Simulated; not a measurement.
# BaC3: a trial structure relaxed, part 2 of 2

Where does this trial cell of BaC3 go when cell and atoms are let free?

DFT PBE, scalar-relativistic, plane waves, PAW. Earlier steps stand in the parts before.

## (4) Relaxation on the finer mesh

The end of the coarse run is made exact in the group found at a tolerance of 0.06 Å and reduced to its primitive cell.

The input, input.yaml:

```yaml
crystal:
  lattice:
    - [4.6872418614, 0.0, 0.0]
    - [-2.3436209307, 4.0592705257, 0.0]
    - [0.0, 0.0, 5.1462492106]
  atoms:
    - { symbol: Ba, position: [0.6666666667, 0.3333333333, 0.5] }
    - { symbol: Ba, position: [0.3333333333, 0.6666666667, 0.5] }
    - { symbol: C, position: [0.3330301308, 0.3330301308, 0.0] }
    - { symbol: C, position: [0.0, 0.6669698692, 0.0] }
    - { symbol: C, position: [0.6669698692, 0.0, 0.0] }
    - { symbol: C, position: [0.0, 0.3330301308, 0.0] }
    - { symbol: C, position: [0.6669698692, 0.6669698692, 0.0] }
    - { symbol: C, position: [0.3330301308, 0.0, 0.0] }
basis:
  ecutwfc: 420
kpoints:
  mp_grid: { grid: [9, 9, 8] }
hamiltonian:
  xc: pbe
scf:
  occupations: { method: gaussian, width: 0.1 }
output:
  forces: true
  stress: true
  eigenvalues: true
relax:
  adjacent_minimum: "off"
  f_tol: 0.01
  max_steps: 80
  cell: { stress_tol: 0.05 }
```

Launch:

```bash
$ dft run input.yaml --threads 1 --pin off --max-ram 2048MiB --backend cpu --events-out ev --progress --plain --runs-dir out
```

Standard output:

```text
Warning: RAYON_NUM_THREADS=1 ignored (pool sized by the plan → 1); use --threads N
Engine: dft, aarch64-unknown-linux-gnu
Pseudopotentials: kind: paw
Pseudopotential: Ba, paw, valence charge 10, recommended cutoff 420 eV (normal), Ba.paw
Pseudopotential: C, paw, valence charge 4, recommended cutoff 420 eV (normal), C.paw
Functional definition: PBE
  parameter kappa = 0.804
  parameter beta = 0.06672455060314922
  exchange = pbe_x(kappa = kappa, mu = beta*pi^2/3)
  correlation = pbe_c(beta = beta)
Crystal: 8 atoms, lattice volume = 97.917 Å³
Basis set: ecut = 420 eV, 1907 PW (Γ), exchange–correlation on 64×64×72 points (8 copies of the dense FFT grid, shifted against one another)
Bands: 30, of which v1, the nominal top of the filled ones, is band 22 counted from 1 (21 counted from 0)
Symmetry: 24 space group operations
Space group: P6/mmm (ITA 191), of the structure as read, at distance tolerance 4.6e-5 Å
k-points: 60 of 648
Non-local potential: Ba, projectors of the file, l = 0: 3, l = 1: 2, l = 2: 2, l = 3: 2
Non-local potential: C, projectors of the file, l = 0: 2, l = 1: 2, l = 2: 1
PAW form: soft (Blöchl's): semilocal exchange-correlation on the pseudo side does not see the compensation charge
PAW one-centre angular grid: Ba, 194 points (default); XC on 64 Gauss nodes
PAW one-centre angular grid: C, 110 points (default); XC on 64 Gauss nodes
Initial density: superposition of atomic densities (neutral atoms: chi_scale 0, normalization atom), corrected by the library's trained network
Initial wavefunctions: pseudopotential atomic-orbital guess
Functional: x = pbe(κ = 0.804, μ = 0.2195149727645171), c = pbe(β = 0.06672455060314922)
SCF iter   1: F=—  HF=-13398.768592 eV  |F-HF|=—  |Δ(HF+E_count)|=         —  Δρ=1.09e-2  dr2=1.14e-1  ethr=1.77e-3  ⟨swp⟩=10.6  Hψ=11430  notcnv=0  defer=10
preconditioner: auto → Kerker (q_TF=auto, 2.388 Å⁻¹)  [metal: Δε(μ)=0.016 eV  Ē_g=12.830 eV  σ=0.100 eV  W_gap=0.09  n_scr=20 (ndim 8)  ℏωp=23.7 eV  f_vac=0.000  D(μ)=2.36/eV (n_scr^D=20)]
SCF iter   2: F=—  HF=-13398.751301 eV  |F-HF|=—  |Δ(HF+E_count)|=   1.73e-2  Δρ=6.01e-3  dr2=3.76e-2  ethr=2.60e-4  ⟨swp⟩=2.0  Hψ=2523  notcnv=0  defer=98
SCF iter   3: F=—  HF=-13398.743712 eV  |F-HF|=—  |Δ(HF+E_count)|=   7.59e-3  Δρ=9.86e-4  dr2=1.57e-3  ethr=8.55e-5  ⟨swp⟩=2.6  Hψ=3075  notcnv=0  defer=98
SCF iter   4: F=—  HF=-13398.743838 eV  |F-HF|=—  |Δ(HF+E_count)|=   1.26e-4  Δρ=3.70e-4  dr2=1.41e-4  ethr=3.57e-6  ⟨swp⟩=2.5  Hψ=2699  notcnv=0  defer=98
SCF iter   5: F=—  HF=-13398.743883 eV  |F-HF|=—  |Δ(HF+E_count)|=   4.47e-5  Δρ=7.94e-5  dr2=7.18e-6  ethr=3.21e-7  ⟨swp⟩=2.6  Hψ=2857  notcnv=0  defer=98
SCF iter   6: F=—  HF=-13398.743929 eV  |F-HF|=—  |Δ(HF+E_count)|=   4.68e-5  Δρ=1.86e-5  dr2=3.01e-7  ethr=1.63e-8  ⟨swp⟩=2.2  Hψ=2798  notcnv=0  defer=106
SCF iter   7: F=-13398.743930 eV  HF=-13398.743930 eV  |F-HF|=4.66e-9  |Δ(HF+E_count)|=   3.58e-7  Δρ=3.09e-6  dr2=1.15e-8  ethr=2.27e-10  ⟨swp⟩=11.4  Hψ=10205  notcnv=0
SCF 1 converged in 7 iterations: F = -13398.743930 eV  dr2 = 1.15e-8
relax step   1: F+E_penalty+E_count = -13398.74392981 eV  Δ(F+E_penalty+E_count) = +0.000e0 eV  max|allowed force component| = 3.019e-2 eV/Å  Δτ_max = 0.0000 Å  P = -0.065 GPa  Ω = 97.917 Å³  (7 SCF iters, dr2 threshold 1.00e-7 eV, accepted)
Crystal: 8 atoms, lattice volume = 99.821 Å³
Basis set: ecut = 420 eV, 1967 PW (Γ), exchange–correlation on 64×64×72 points (8 copies of the dense FFT grid, shifted against one another)
Initial density: handed on by an earlier stage of this run
Initial wavefunctions: those handed on with the density
iter 1 solved again at ethr=2.62e-5 eV; its pass at ethr=3.10e-3 eV (dr2=1.15e-2 eV) is discarded
SCF iter   1: F=—  HF=-13398.737783 eV  |F-HF|=—  |Δ(HF+E_count)|=         —  Δρ=2.79e-3  dr2=1.12e-2  ethr=2.62e-5  ⟨swp⟩=1.6  Hψ=11215  notcnv=0
preconditioner: auto → Kerker (q_TF=auto, 2.380 Å⁻¹)  [metal: Δε(μ)=0.066 eV  Ē_g=12.742 eV  σ=0.100 eV  W_gap=0.33  n_scr=20 (ndim 8)  ℏωp=23.5 eV  f_vac=0.000  D(μ)=1.58/eV (n_scr^D=8)]
SCF iter   2: F=—  HF=-13398.736034 eV  |F-HF|=—  |Δ(HF+E_count)|=   1.75e-3  Δρ=1.61e-3  dr2=4.82e-3  ethr=2.53e-5  ⟨swp⟩=1.0  Hψ=1800  notcnv=0
SCF iter   3: F=—  HF=-13398.734750 eV  |F-HF|=—  |Δ(HF+E_count)|=   1.28e-3  Δρ=4.01e-4  dr2=3.39e-4  ethr=1.10e-5  ⟨swp⟩=2.4  Hψ=2925  notcnv=0
SCF iter   4: F=—  HF=-13398.734761 eV  |F-HF|=—  |Δ(HF+E_count)|=   1.08e-5  Δρ=8.94e-5  dr2=1.08e-5  ethr=7.71e-7  ⟨swp⟩=2.8  Hψ=3096  notcnv=0
SCF iter   5: F=—  HF=-13398.734762 eV  |F-HF|=—  |Δ(HF+E_count)|=   1.30e-6  Δρ=2.63e-5  dr2=1.07e-6  ethr=2.45e-8  ⟨swp⟩=2.8  Hψ=3084  notcnv=0
SCF iter   6: F=-13398.734762 eV  HF=-13398.734762 eV  |F-HF|=1.71e-8  |Δ(HF+E_count)|=   2.64e-7  Δρ=6.87e-6  dr2=5.20e-8  ethr=1.82e-9  ⟨swp⟩=7.1  Hψ=8659  notcnv=0
SCF 2 converged in 6 iterations: F = -13398.734762 eV  dr2 = 5.20e-8
relax step   2: F+E_penalty+E_count = -13398.73476237 eV  Δ(F+E_penalty+E_count) = +9.167e-3 eV  max|allowed force component| = 6.327e-3 eV/Å  Δτ_max = 0.0002 Å  P = -1.660 GPa  Ω = 99.821 Å³  energy of the carried Pulay correction = -4.079e-3 eV  (6 SCF iters, dr2 threshold 8.00e-7 eV, rejected (line search))
Crystal: 8 atoms, lattice volume = 98.168 Å³
Basis set: ecut = 420 eV, 1895 PW (Γ), exchange–correlation on 64×64×72 points (8 copies of the dense FFT grid, shifted against one another)
iter 1 solved again at ethr=5.53e-6 eV; its pass at ethr=3.10e-3 eV (dr2=2.43e-3 eV) is discarded
SCF iter   1: F=—  HF=-13398.747506 eV  |F-HF|=—  |Δ(HF+E_count)|=         —  Δρ=1.35e-3  dr2=2.53e-3  ethr=5.53e-6  ⟨swp⟩=2.0  Hψ=11226  notcnv=0
preconditioner: auto → Kerker (q_TF=auto, 2.387 Å⁻¹)  [metal: Δε(μ)=0.033 eV  Ē_g=12.821 eV  σ=0.100 eV  W_gap=0.19  n_scr=20 (ndim 8)  ℏωp=23.7 eV  f_vac=0.000  D(μ)=1.92/eV (n_scr^D=8)]
SCF iter   2: F=—  HF=-13398.747120 eV  |F-HF|=—  |Δ(HF+E_count)|=   3.86e-4  Δρ=8.46e-4  dr2=1.23e-3  ethr=5.53e-6  ⟨swp⟩=1.0  Hψ=1800  notcnv=0
SCF iter   3: F=—  HF=-13398.746819 eV  |F-HF|=—  |Δ(HF+E_count)|=   3.01e-4  Δρ=1.87e-4  dr2=6.97e-5  ethr=2.79e-6  ⟨swp⟩=2.8  Hψ=2960  notcnv=0
SCF iter   4: F=—  HF=-13398.746878 eV  |F-HF|=—  |Δ(HF+E_count)|=   5.93e-5  Δρ=4.30e-5  dr2=2.71e-6  ethr=1.58e-7  ⟨swp⟩=2.5  Hψ=2871  notcnv=0
SCF iter   5: F=—  HF=-13398.746877 eV  |F-HF|=—  |Δ(HF+E_count)|=   1.13e-6  Δρ=1.68e-5  dr2=3.66e-7  ethr=6.16e-9  ⟨swp⟩=2.6  Hψ=2869  notcnv=0
SCF iter   6: F=—  HF=-13398.746877 eV  |F-HF|=—  |Δ(HF+E_count)|=   1.43e-7  Δρ=3.45e-6  dr2=2.56e-8  ethr=8.32e-10  ⟨swp⟩=2.8  Hψ=3052  notcnv=0
SCF iter   7: F=—  HF=-13398.746877 eV  |F-HF|=—  |Δ(HF+E_count)|=  3.91e-10  Δρ=7.17e-7  dr2=6.74e-10  ethr=5.82e-11  ⟨swp⟩=2.3  Hψ=2893  notcnv=0
SCF iter   8: F=-13398.746877 eV  HF=-13398.746877 eV  |F-HF|=2.36e-11  |Δ(HF+E_count)|=  3.29e-10  Δρ=1.92e-7  dr2=5.35e-11  ethr=1.00e-12  ⟨swp⟩=6.2  Hψ=8157  notcnv=0
SCF 3 converged in 8 iterations: F = -13398.746877 eV  dr2 = 5.35e-11
relax step   3: F+E_penalty+E_count = -13398.74687742 eV  Δ(F+E_penalty+E_count) = -2.948e-3 eV  max|allowed force component| = 4.808e-3 eV/Å  Δτ_max = 0.0007 Å  P = +0.592 GPa  Ω = 98.168 Å³  energy of the carried Pulay correction = -5.422e-4 eV  (8 SCF iters, accepted)
[... 9 lines left out ...]
relax step   4: F+E_penalty+E_count = -13398.74710626 eV  Δ(F+E_penalty+E_count) = -2.288e-4 eV  max|allowed force component| = 5.111e-5 eV/Å  Δτ_max = 0.0001 Å  P = -0.052 GPa  Ω = 98.410 Å³  energy of the carried Pulay correction = -1.065e-3 eV  (4 SCF iters, dr2 threshold 8.00e-7 eV, accepted)
[... 8 lines left out ...]
relax step   5: F+E_penalty+E_count = -13398.74718458 eV  Δ(F+E_penalty+E_count) = -7.832e-5 eV  max|allowed force component| = 1.476e-4 eV/Å  Δτ_max = 0.0000 Å  P = -0.000 GPa  Ω = 98.376 Å³  energy of the carried Pulay correction = -9.919e-4 eV  (4 SCF iters, dr2 threshold 7.88e-9 eV, accepted)
[... 9 lines left out ...]
relax step   6: F+E_penalty+E_count = -13398.74852017 eV  Δ(F+E_penalty+E_count) = -1.336e-3 eV  max|allowed force component| = 1.664e-4 eV/Å  Δτ_max = 0.0000 Å  P = +0.017 GPa  Ω = 98.376 Å³  stress off target by 8.91e-2 GPa  SCF on the basis re-selected at this cell (its energy is not comparable with the rows above)  (5 SCF iters)
[... 9 lines left out ...]
relax step   7: F+E_penalty+E_count = -13398.74843170 eV  Δ(F+E_penalty+E_count) = +8.848e-5 eV  max|allowed force component| = 7.525e-4 eV/Å  Δτ_max = 0.0000 Å  P = -0.000 GPa  Ω = 98.418 Å³  energy of the carried Pulay correction = -1.069e-4 eV  (4 SCF iters, dr2 threshold 1.98e-8 eV, accepted)
iter 1 solved again at ethr=1.54e-6 eV; its pass at ethr=3.10e-3 eV (dr2=6.79e-4 eV) is discarded
SCF iter   1: F=—  HF=-13398.748498 eV  |F-HF|=—  |Δ(HF+E_count)|=         —  Δρ=4.81e-6  dr2=2.03e-8  ethr=1.54e-6  ⟨swp⟩=3.0  Hψ=16068  notcnv=0
eigensolver tolerance schedule: the retry pair's looser diagonalisation over-reported the residual by 33517.25 of it (diagonalisation noise at an unbounded share of the residual, at the tolerance the schedule requests for it); recorded, not acted on — ethr = c·dr2/N_el stays at c = 1.0e-1
preconditioner: auto → Kerker (q_TF=auto, 2.386 Å⁻¹)  [metal: Δε(μ)=0.029 eV  Ē_g=12.809 eV  σ=0.100 eV  W_gap=0.16  n_scr=20 (ndim 8)  ℏωp=23.7 eV  f_vac=0.000  D(μ)=1.91/eV (n_scr^D=8)]
SCF iter   2: F=—  HF=-13398.748553 eV  |F-HF|=—  |Δ(HF+E_count)|=   5.46e-5  Δρ=2.65e-6  dr2=7.20e-9  ethr=4.60e-11  ⟨swp⟩=3.8  Hψ=4733  notcnv=0
SCF iter   3: F=—  HF=-13398.748553 eV  |F-HF|=—  |Δ(HF+E_count)|=   2.66e-9  Δρ=1.02e-6  dr2=2.21e-9  ethr=1.64e-11  ⟨swp⟩=1.1  Hψ=1818  notcnv=0
SCF iter   4: F=—  HF=-13398.748553 eV  |F-HF|=—  |Δ(HF+E_count)|=  2.55e-11  Δρ=4.75e-7  dr2=2.17e-10  ethr=5.02e-12  ⟨swp⟩=2.8  Hψ=3000  notcnv=0
SCF iter   5: F=-13398.748553 eV  HF=-13398.748553 eV  |F-HF|=0.00e0  |Δ(HF+E_count)|=  1.27e-11  Δρ=7.25e-8  dr2=4.98e-12  ethr=1.00e-12  ⟨swp⟩=7.2  Hψ=8188  notcnv=0
SCF 8 converged in 5 iterations: F = -13398.748553 eV  dr2 = 4.98e-12
relax step   8: F+E_penalty+E_count = -13398.74855302 eV  Δ(F+E_penalty+E_count) = -1.213e-4 eV  max|allowed force component| = 7.406e-4 eV/Å  Δτ_max = 0.0000 Å  P = +0.000 GPa  Ω = 98.418 Å³  stress off target by 5.47e-3 GPa  SCF on the basis re-selected at this cell (its energy is not comparable with the rows above)  (5 SCF iters)
basis re-selected at this cell: Δ(F+E_penalty+E_count) = -1.213e-4 eV, ΔP = +0.000 GPa vs the last step (what re-selecting the basis moved, of the pressure what is left beyond the Pulay correction that the steps carried, after the strain that the cell walked since its last selection, with what the two solves' SCF thresholds leave and, on support functions, any second-order correction that the steps lacked; it is no measure of the basis error at this ecutwfc). This SCF's stress stands 5.47e-3 GPa from its target on what of the cell is left free (relax.cell.stress_tol is 5.00e-2 GPa) and its largest allowed force component is 7.41e-4 eV/Å (relax.f_tol is 1.00e-2 eV/Å): within both
SCF converged after 5 iterations
Free energy (F): -13398.748553 eV
Harris-Foulkes:  -13398.748553 eV  (|F-HF|=0.00e0)
Internal energy: -13398.739008 eV  (E = F + TS)
E sigma→0 (E₀):  -13398.743781 eV
Entropy (-TS):   -0.009545 eV (-1.193 meV/atom)
Fermi energy:    13.492489 eV
--- Per-component energies (eV) ---
  E_band       = 67.224168
  E_kinetic    = 881.441219
  E_local      = -966.443807  (includes V_loc(G=0)·N_el)
  E_nonlocal   = 273.258657
  E_hartree    = 311.472987
  E_xc         = -627.217235
  E_vxc        = -633.247792  (∫ρ·V_xc dr)
  E_paw        = -11047.157145  (= ΣΔE_a)
  E_vpaw       = -110.730131  (= ΣTr[D̂ρ^β])
  E_aug_tail   = 0.000042  (compensation charges beyond the density's cutoff)
  E_ewald      = -2224.093727
  E_smearing   = -0.009545  (= −TS)
  E_closure    = 0.000000  (closes the sum)
  Σ components = -13398.748553   (vs F -13398.748553, Δ=0.00e0)
--- Forces (eV/Å), atoms counted from 1 ---
  atom   1  Ba     0.00000000     0.00000000     0.00000000
  atom   2  Ba     0.00000000    -0.00000000     0.00000000
  atom   3  C      0.00037028     0.00064134     0.00000000
  atom   4  C      0.00037028    -0.00064134     0.00000000
  atom   5  C     -0.00074056     0.00000000     0.00000000
  atom   6  C     -0.00037028     0.00064134     0.00000000
  atom   7  C     -0.00037028    -0.00064134     0.00000000
  atom   8  C      0.00074056    -0.00000000     0.00000000
  max |Σ_I F_I| component: 3.71e-17 eV/Å
--- Stress (GPa, compression-positive) ---
       -0.002509       0.000000       0.000000
       -0.000000      -0.002509       0.000000
        0.000000       0.000000       0.005472
  P = ⅓ Tr σ = 0.0002 GPa (0.002 kbar)
--- Band table (eV; the first three rows and the last of 60) ---
  k-point 0: bands = ["-16.7075", "-13.7566", "-5.5979", "-3.4241", "-3.4241", "-2.0874", "-0.0729", "-0.0729", "0.2243", "0.2243", "0.6808", "1.6799", "1.6799", "2.9850", "3.2333", "7.0183", "9.0295", "9.0295", "9.7363", "9.7363", "10.8327", "10.8327", "13.1344", "16.4662", "17.0462", "17.0462", "17.5431", "17.5431", "17.9592", "18.5346"]
  k-point 1: bands = ["-16.7056", "-13.7558", "-5.6876", "-3.4103", "-3.4103", "-1.9007", "-0.0431", "-0.0431", "0.1819", "0.1819", "0.5843", "1.6282", "1.6282", "3.1299", "3.2477", "6.7512", "9.0294", "9.0294", "9.9097", "9.9097", "10.9257", "10.9257", "13.1458", "16.6175", "17.0463", "17.0463", "17.0871", "17.0871", "17.9813", "18.5021"]
  k-point 2: bands = ["-16.7011", "-13.7539", "-5.8796", "-3.3762", "-3.3762", "-1.4544", "0.0366", "0.0366", "0.0805", "0.0805", "0.3855", "1.4970", "1.4970", "3.2920", "3.4486", "6.1140", "9.0295", "9.0295", "10.3826", "10.3826", "11.1604", "11.1604", "13.1056", "16.0208", "16.0208", "17.1032", "17.1938", "17.1938", "18.0421", "18.1321"]
  k-point 59: bands = ["-15.4542", "-15.4542", "-4.0549", "-4.0469", "-4.0469", "-3.3765", "-0.6092", "-0.6092", "0.2023", "0.2023", "2.9846", "3.1724", "3.1777", "3.1777", "6.7661", "6.8820", "6.8820", "7.5866", "7.5866", "7.7338", "11.3573", "13.3566", "14.3151", "14.3151", "15.8562", "15.8562", "16.0985", "16.3047", "16.3047", "16.8515"]
--- Relaxed structure (6 steps of the walk, 5 accepted, 2 SCFs on fresh bases) ---
  F+E_penalty+E_count = -13398.74855302 eV   max|allowed force component| = 7.406e-4 eV/Å   (the final SCF, on the basis selected at the relaxed cell)
  cell:  # Å, volume = 98.4184 Å³
    - [4.67696651293685, 0.0, 0.0]
    - [-2.338483256468425, 4.050371812852433, 0.0]
    - [0.0, 0.0, 5.195375403995834]
  atoms:
    - { symbol: Ba, position: [0.6666666666666667, 0.3333333333333333, 0.49999999999999994] }
    - { symbol: Ba, position: [0.3333333333333333, 0.6666666666666667, 0.49999999999999994] }
    - { symbol: C, position: [0.33290855974364986, 0.33290855974364986, 0.0] }
    - { symbol: C, position: [5.551115123125783e-17, 0.6670914402563503, 0.0] }
    - { symbol: C, position: [0.6670914402563501, 3.3386607446686745e-21, 0.0] }
    - { symbol: C, position: [0.0, 0.33290855974364986, 0.0] }
    - { symbol: C, position: [0.6670914402563501, 0.6670914402563503, 0.0] }
    - { symbol: C, position: [0.33290855974364986, 3.3386607446686745e-21, 0.0] }
```

Run time: 3 min. Hardware: 1 thread of Arm Neoverse N1, shared host; peak memory 0.44 GiB.

The steps of the relaxation:

| step | energy from step 1 (eV/cell) | largest force component (eV/Å) | pressure (GPa) | volume (Å³) |
| --- | --- | --- | --- | --- |
| 1 | 0.0000 | 0.0302 | -0.07 | 97.92 |
| 2 | 0.0092 | 0.0063 | -1.66 | 99.82 |
| 3 | -0.0029 | 0.0048 | 0.59 | 98.17 |
| 4 | -0.0032 | 0.0001 | -0.05 | 98.41 |
| 5 | -0.0033 | 0.0001 | 0.00 | 98.38 |
| 6 | -0.0046 | 0.0002 | 0.02 | 98.38 |
| 7 | -0.0045 | 0.0008 | 0.00 | 98.42 |
| 8 | -0.0046 | 0.0007 | 0.00 | 98.42 |

Step 1 is the start. Steps 6, 8 each repeat the geometry before them on a plane-wave basis chosen anew, so the energy can jump there without any move. Step 2 was tried and not accepted.

|  | before | after | change |
| --- | --- | --- | --- |
| a (Å) | 4.687 | 4.677 | -0.2 % |
| b (Å) | 4.687 | 4.677 | -0.2 % |
| c (Å) | 5.146 | 5.195 | +1.0 % |
| volume (Å³/atom) | 12.24 | 12.30 | +0.5 % |
| shortest distance (Å) | 1.561 | 1.557 | -0.3 % |
| space group (0.01 Å) | P6/mmm | P6/mmm | same |

Forces and stress were held to the start's 24 operations: a distortion of lower symmetry was not tested.

## (5) Outcome

The summary covers parts 1 to 2. Changes of volume or cell count from the first structure of part 1.

| quantity | value |
| --- | --- |
| symmetry at the end (tolerance 0.05 Å) | space group P6/mmm (No. 191) |
| conventional cell | a = 4.677 Å, b = 4.677 Å, c = 5.195 Å, α = 90.00°, β = 90.00°, γ = 120.00° |
| volume | 12.30 Å³/atom |
| energy over the elements | +0.75 eV/atom |
| gap on the mesh | none (metal) |

**Reading.** The space group P6/mmm (No. 191) is kept, and the volume per atom grows by 45.7 % from the first guess. The formation energy is positive, so the separate elements lie lower. No finished test with a distortion of lower symmetry is shown, so the end may be a saddle point.
